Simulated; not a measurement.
**CH4AlNO: vertical spin-state energies, by script**

Which spin state of CH4AlNO lies lowest at this geometry? The task is vertical spin-state energies, for CH4AlNO. SMILES: N=[CH][AlH][OH].

Program: an electronic-structure code, driven from Python. Level of theory: MP2/def2-TZVP. These are calculated values, not measurements.

### Step 1. The structure

Bond lengths: N1–C2 1.227 Å, C2–Al3 1.965 Å, Al3–O4 1.762 Å, N1–H5 1.040 Å, C2–H6 1.101 Å, Al3–H7 1.655 Å, O4–H8 0.989 Å. Angles: N1–C2–Al3 119.5°, N1–C2–H6 120.6°, Al3–C2–H6 119.9°, C2–N1–H5 125.6°, C2–Al3–O4 123.2°, C2–Al3–H7 118.8°, O4–Al3–H7 117.9°, Al3–O4–H8 105.8°.

No structure file is read: the coordinates are typed or built in the script.

### Step 2. The code

Input file spin_ch4alno.py:

```python
import dft as az

GEOMETRY = """
N    -1.19520    1.38750    0.31140
C     0.01890    1.24910    0.19760
Al    0.75020   -0.50410   -0.30610
O    -0.25630   -1.91670   -0.61900
H    -1.90900    0.65900    0.11050
H     0.69860    2.09450    0.38430
H     2.39220   -0.68670   -0.39730
H    -0.40720   -2.33970    0.26270
"""


def main() -> None:
    system = az.Crystal.molecule()
    for line in GEOMETRY.strip().splitlines():
        symbol, *xyz = line.split()
        system = system.atom(symbol, [float(v) for v in xyz])

    base = system.calculation()
    base = base.basis(gaussian="def2-TZVP")
    base = base.correlation("mp2")
    base = base.accuracy("medium")
    found = {}
    for unpaired in [0, 2, 4]:
        data = base.spin("collinear", total=unpaired).run().report
        s = unpaired / 2
        found[unpaired] = data["free_energy_ev"]
        print(f"2S+1 = {unpaired + 1}: E = {found[unpaired]:.5f} eV, <S^2> = {abs(data['mean_field']['state']['spin_squared']):.3f} (pure state {s * (s + 1):.2f})")
    lowest = min(found, key=found.get)
    for unpaired, e in found.items():
        print(f"multiplicity {unpaired + 1}: {96.485332 * (e - found[lowest]):.1f} kJ/mol above the lowest")


if __name__ == "__main__":
    main()
```

### Step 3. The calls as engine input

The package turns the script's settings into the engine's input (first run):

```yaml
crystal:
  periodic: [false, false, false]
  atoms:
    - { symbol: "N", position_ang: [-1.1952, 1.3875, 0.3114] }
    - { symbol: C, position_ang: [0.0189, 1.2491, 0.1976] }
    - { symbol: Al, position_ang: [0.7502, -0.5041, -0.3061] }
    - { symbol: O, position_ang: [-0.2563, -1.9167, -0.619] }
    - { symbol: H, position_ang: [-1.909, 0.659, 0.1105] }
    - { symbol: H, position_ang: [0.6986, 2.0945, 0.3843] }
    - { symbol: H, position_ang: [2.3922, -0.6867, -0.3973] }
    - { symbol: H, position_ang: [-0.4072, -2.3397, 0.2627] }
accuracy: medium
basis:
  gaussian:
    orbitals: def2-TZVP
magnetization:
  spin_polarized: true
  initial_magnetization: 0.0
correlation:
  method: mp2
```

### Step 4. Launch

Command:

```bash
python spin_ch4alno.py
```

The program printed:

```text
2S+1 = 1: E = -11215.71926 eV, <S^2> = 0.000 (pure state 0.00)
2S+1 = 3: E = -11213.03203 eV, <S^2> = 2.031 (pure state 2.00)
2S+1 = 5: E = -11206.29701 eV, <S^2> = 6.047 (pure state 6.00)
multiplicity 1: 0.0 kJ/mol above the lowest
multiplicity 3: 259.3 kJ/mol above the lowest
multiplicity 5: 909.1 kJ/mol above the lowest
```

It took 40 s on 1 thread of Arm Neoverse V2, shared host; peak memory 0.39 GiB.

### Step 5. Inputs of later runs

The engine's inputs for the other runs:

Run 2, against run 1:

```diff
@@ -18 +18 @@
-  initial_magnetization: 0.0
+  initial_magnetization: 2.0
```

Run 3, against run 1:

```diff
@@ -18 +18 @@
-  initial_magnetization: 0.0
+  initial_magnetization: 4.0
```

### Step 6. The runs side by side

The 3 runs, in the order started:

| run | 2S+1 | energy from run 1 (eV) | <S²> | iterations in all | CPU time (s) |
| --- | --- | --- | --- | --- | --- |
| 1 | 1 | 0.0000 | 0.00 | 33 | 7.1 |
| 2 | 3 | 2.6872 | 2.03 | 23 | 5.1 |
| 3 | 5 | 9.4223 | 6.05 | 146 | 28 |

### Step 7. What came out

| quantity | value |
| --- | --- |
| runs compared | 3 |
| lowest | run 1 (2S+1 = 1) |
| next above it by | 2.687 eV |

In words: In order: multiplicity 1 (+0.00 eV), multiplicity 3 (+2.69 eV) and multiplicity 5 (+9.42 eV), all at the one geometry. The geometry is a force-field or estimated start, not a minimum of this method, and the basis set is short of its limit. All parts are taken at fixed geometry, without zero-point energy.
